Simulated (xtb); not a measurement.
# CH5AlFN (SMILES C[NH][AlH][F]) at GFN2-xTB, part 2 of 2

xtb 6.7.1.

### 3 The distorted shape at the same level

The input, start.xyz:

```xyz
9

C     -0.572416     1.066656    -0.880962
N     -0.083416    -0.210244    -0.404162
Al     0.576384    -0.569544     1.185338
F      1.143100    -2.349500     1.529300
H     -1.631416     1.028656    -1.161262
H     -0.475316     1.821156    -0.095662
H     -0.009216     1.430556    -1.747962
H     -0.154916    -0.933744    -1.103662
H      0.704384     0.526956     2.302938
```

Launch:

```sh
xtb start.xyz --grad --gfn 2 --parallel 1 > xtb.out
```

The program printed:

```text
* xtb version 6.7.1
   ID    Z sym.   atoms
    1    6 C      1
    2    7 N      2
    3   13 Al     3
    4    9 F      4
    5    1 H      5-9

           -------------------------------------------------
          |                Calculation Setup                |
           -------------------------------------------------

          program call               : xtb start.xyz --grad --gfn 2 --parallel 1
          coordinate file            : start.xyz
          omp threads                :                     1

           -------------------------------------------------
          |                 G F N 2 - x T B                 |
           -------------------------------------------------

      * Hamiltonian:
        H0-scaling (s, p, d)           1.850000    2.230000    2.230000
        zeta-weighting                 0.500000
      * Dispersion:
        s8                             2.700000
        a1                             0.520000
        a2                             5.000000
        s9                             5.000000
      * Repulsion:
        kExp                           1.500000    1.000000
        rExp                           1.000000
      * Coulomb:
        alpha                          2.000000
        third order                    shell-resolved
        anisotropic                    true
        a3                             3.000000
        a5                             4.000000
        cn-shift                       1.200000
        cn-exp                         4.000000
        max-rad                        5.000000

          ...................................................
          :                      SETUP                      :
          :.................................................:
          :  # basis functions                  27          :
          :  # atomic orbitals                  26          :
          :  # shells                           14          :
          :  # electrons                        24          :
          :  max. iterations                   250          :
          :  Hamiltonian                  GFN2-xTB          :
          :  restarted?                      false          :
          :  GBSA solvation                  false          :
          :  PC potential                    false          :
          :  electronic temp.          300.0000000     K    :
          :  accuracy                    1.0000000          :
          :  -> integral cutoff          0.2500000E+02      :
          :  -> integral neglect         0.1000000E-07      :
          :  -> SCF convergence          0.1000000E-05 Eh   :
          :  -> wf. convergence          0.1000000E-03 e    :
          :  Broyden damping             0.4000000          :
          :  net charge                          0          :
          :  unpaired electrons                  0          :
          ...................................................

 iter      E             dE          RMSdq      gap      omega  full diag
   1    -13.5218306 -0.135218E+02  0.163E+01    3.28       0.0  T
   2    -13.5835958 -0.617652E-01  0.104E+01    3.87       1.0  T
   3    -13.5896113 -0.601551E-02  0.531E+00    3.07       1.0  T
   4    -13.6028889 -0.132776E-01  0.677E-01    3.49       1.0  T
   5    -13.6041368 -0.124789E-02  0.611E-01    3.53       1.0  T
   6    -13.6041961 -0.593184E-04  0.190E-01    3.46       1.0  T
   7    -13.6042490 -0.528896E-04  0.112E-01    3.52       1.0  T
   8    -13.6042719 -0.228933E-04  0.690E-02    3.51       1.0  T
   9    -13.6042812 -0.927509E-05  0.140E-02    3.50       2.4  T
  10    -13.6042813 -0.102499E-06  0.627E-03    3.50       5.3  T
  11    -13.6042813 -0.121325E-07  0.124E-03    3.50      26.9  T
  12    -13.6042813 -0.140441E-08  0.325E-04    3.50     102.4  T
  13    -13.6042813 -0.268011E-09  0.663E-05    3.50     502.8  T

   *** convergence criteria satisfied after 13 iterations ***

         #    Occupation            Energy/Eh            Energy/eV
      -------------------------------------------------------------
         1        2.0000           -0.7606909             -20.6995
       ...           ...                  ...                  ...
         6        2.0000           -0.5080861             -13.8257
         7        2.0000           -0.4786245             -13.0240
         8        2.0000           -0.4637809             -12.6201
         9        2.0000           -0.4633950             -12.6096
        10        2.0000           -0.4522621             -12.3067
        11        2.0000           -0.4289692             -11.6728
        12        2.0000           -0.3818490             -10.3906 (HOMO)
        13                         -0.2532694              -6.8918 (LUMO)
        14                         -0.1868580              -5.0847
        15                         -0.1463136              -3.9814
        16                         -0.1003707              -2.7312
        17                         -0.0988444              -2.6897
       ...                                ...                  ...
        26                          0.8962424              24.3880
      -------------------------------------------------------------
                  HL-Gap            0.1285796 Eh            3.4988 eV
             Fermi-level           -0.3175592 Eh           -8.6412 eV

 SCC (total)                   0 d,  0 h,  0 min,  0.004 sec
 SCC setup                      ...        0 min,  0.000 sec (  1.640%)
 Dispersion                     ...        0 min,  0.000 sec (  0.747%)
 classical contributions        ...        0 min,  0.000 sec (  0.287%)
 integral evaluation            ...        0 min,  0.001 sec ( 14.617%)
 iterations                     ...        0 min,  0.002 sec ( 53.588%)
 molecular gradient             ...        0 min,  0.001 sec ( 27.529%)
 printout                       ...        0 min,  0.000 sec (  1.391%)

         :::::::::::::::::::::::::::::::::::::::::::::::::::::
         ::                     SUMMARY                     ::
         :::::::::::::::::::::::::::::::::::::::::::::::::::::
         :: total energy             -13.499913827147 Eh    ::
         :: gradient norm              0.084450568447 Eh/a0 ::
         :: HOMO-LUMO gap              3.498828944919 eV    ::
         ::.................................................::
         :: SCC energy               -13.604279947373 Eh    ::
         :: -> isotropic ES            0.054699734525 Eh    ::
         :: -> anisotropic ES          0.005402359814 Eh    ::
         :: -> anisotropic XC          0.001100049963 Eh    ::
         :: -> dispersion             -0.003463661060 Eh    ::
         :: repulsion energy           0.104366120226 Eh    ::
         :: add. restraining           0.000000000000 Eh    ::
         :: total charge               0.000000000000 e     ::
         :::::::::::::::::::::::::::::::::::::::::::::::::::::

           -------------------------------------------------
          |                Property Printout                |
           -------------------------------------------------

    * Orbital Energies and Occupations

         #    Occupation            Energy/Eh            Energy/eV
      -------------------------------------------------------------
         1        2.0000           -0.7606909             -20.6995
         2        2.0000           -0.6354929             -17.2926
         3        2.0000           -0.5852765             -15.9262
         4        2.0000           -0.5345333             -14.5454
         5        2.0000           -0.5175934             -14.0844
         6        2.0000           -0.5080861             -13.8257
         7        2.0000           -0.4786245             -13.0240
         8        2.0000           -0.4637809             -12.6201
         9        2.0000           -0.4633950             -12.6096
        10        2.0000           -0.4522621             -12.3067
        11        2.0000           -0.4289692             -11.6728
        12        2.0000           -0.3818490             -10.3906 (HOMO)
        13                         -0.2532694              -6.8918 (LUMO)
        14                         -0.1868580              -5.0847
        15                         -0.1463136              -3.9814
        16                         -0.1003707              -2.7312
        17                         -0.0988444              -2.6897
        18                         -0.0231504              -0.6300
        19                          0.0864622               2.3528
        20                          0.1438786               3.9151
        21                          0.1553010               4.2260
        22                          0.1984858               5.4011
        23                          0.2156934               5.8693
       ...                                ...                  ...
        26                          0.8962424              24.3880
      -------------------------------------------------------------
                  HL-Gap            0.1285796 Eh            3.4988 eV
             Fermi-level           -0.3175592 Eh           -8.6412 eV

     #   Z          covCN         q      C6AA      α(0)
     1   6 C        3.730    -0.027    21.150     6.565
     2   7 N        2.552    -0.317    28.183     7.884
     3  13 Al       2.373     0.436   100.133    21.014
     4   9 F        0.660    -0.322    12.593     4.189
     5   1 H        0.924     0.037     2.485     2.465
     6   1 H        0.924     0.049     2.336     2.390
     7   1 H        0.924     0.037     2.485     2.465
     8   1 H        0.863     0.188     1.171     1.695
     9   1 H        0.876    -0.082     4.978     3.493

 Mol. C6AA /au·bohr⁶  :        951.766459
 Mol. C8AA /au·bohr⁸  :      34637.336086
 Mol. α(0) /au        :         52.161324

Wiberg/Mayer (AO) data.
largest (>0.10) Wiberg bond orders for each atom

 ---------------------------------------------------------------------------
     #   Z sym  total        # sym  WBO       # sym  WBO       # sym  WBO
 ---------------------------------------------------------------------------
     1   6 C    3.981 --     2 N    1.009     6 H    0.978     7 H    0.978
                             5 H    0.978
     2   7 N    3.325 --     3 Al   1.312     1 C    1.009     8 H    0.903
     3  13 Al   3.456 --     2 N    1.312     4 F    1.140     9 H    0.895
     4   9 F    1.200 --     3 Al   1.140
     5   1 H    0.999 --     1 C    0.978
     6   1 H    0.998 --     1 C    0.978
     7   1 H    0.999 --     1 C    0.978
     8   1 H    0.965 --     2 N    0.903
     9   1 H    0.993 --     3 Al   0.895
 ---------------------------------------------------------------------------

Topologies differ in total number of bonds
Writing topology from bond orders to xtbtopo.mol

molecular dipole:
                 x           y           z       tot (Debye)
 q only:       -0.463       0.959      -0.626
   full:       -0.490       1.009      -0.666       3.315
molecular quadrupole (traceless):
                xx          xy          yy          xz          yz          zz
 q only:        1.940       3.337      -3.672      -1.688       4.324       1.731
  q+dip:        1.268       3.888      -4.500      -1.261       5.759       3.232
   full:        4.234       4.673      -5.819      -2.862       4.437       1.585

           -------------------------------------------------
          | TOTAL ENERGY              -13.499913827147 Eh   |
          | GRADIENT NORM               0.084450568447 Eh/α |
          | HOMO-LUMO GAP               3.498828944919 eV   |
           -------------------------------------------------

------------------------------------------------------------------------
------------------------------------------------------------------------
 total:
 * wall-time:     0 d,  0 h,  0 min,  0.013 sec
 *  cpu-time:     0 d,  0 h,  0 min,  0.013 sec
 * ratio c/w:     1.000 speedup
 SCF:
 * wall-time:     0 d,  0 h,  0 min,  0.004 sec
 *  cpu-time:     0 d,  0 h,  0 min,  0.004 sec
 * ratio c/w:     1.000 speedup
```

Standard error:

```text
normal termination of xtb
```

Wall time 0.038 s (1 thread of Intel Xeon Platinum 8559C (Emerald Rapids), shared host).

### 4 What came out

What follows sums up all 2 parts.

Level: GFN2-xTB.

| quantity | value |
| --- | --- |
| first shape: total energy | -13.51765 Eh |
| first shape: dipole moment | 2.29 D |
| first shape: HOMO energy | -10.18 eV |
| first shape: LUMO energy | -6.35 eV |
| first shape: HOMO–LUMO gap | 3.83 eV |
| first shape: dispersion energy | -9.32 kJ/mol |
| first shape: largest force on an atom | 0.902 eV/Å |
| first shape: mean polarisability (D4 model) | 52.2 bohr³ |
| distorted shape: total energy | -13.49991 Eh |
| distorted shape: dipole moment | 3.31 D |
| distorted shape: HOMO energy | -10.39 eV |
| distorted shape: LUMO energy | -6.89 eV |
| distorted shape: HOMO–LUMO gap | 3.50 eV |
| distorted shape: dispersion energy | -9.09 kJ/mol |
| distorted shape: largest force on an atom | 3.017 eV/Å |
| distorted shape: mean polarisability (D4 model) | 52.2 bohr³ |
| energy change with the Al3–F4 bond stretched from 1.652 to 1.899 Å | 0.483 eV |

What this shows: With the Al3–F4 bond stretched from 1.652 to 1.899 Å the energy rises by 0.48 eV (11.1 kcal/mol). The first shape isn't relaxed at this level, so the change isn't measured from a minimum. The largest force (first shape) is 0.90 eV/Å: the shape isn't a stationary point for this species at this level.
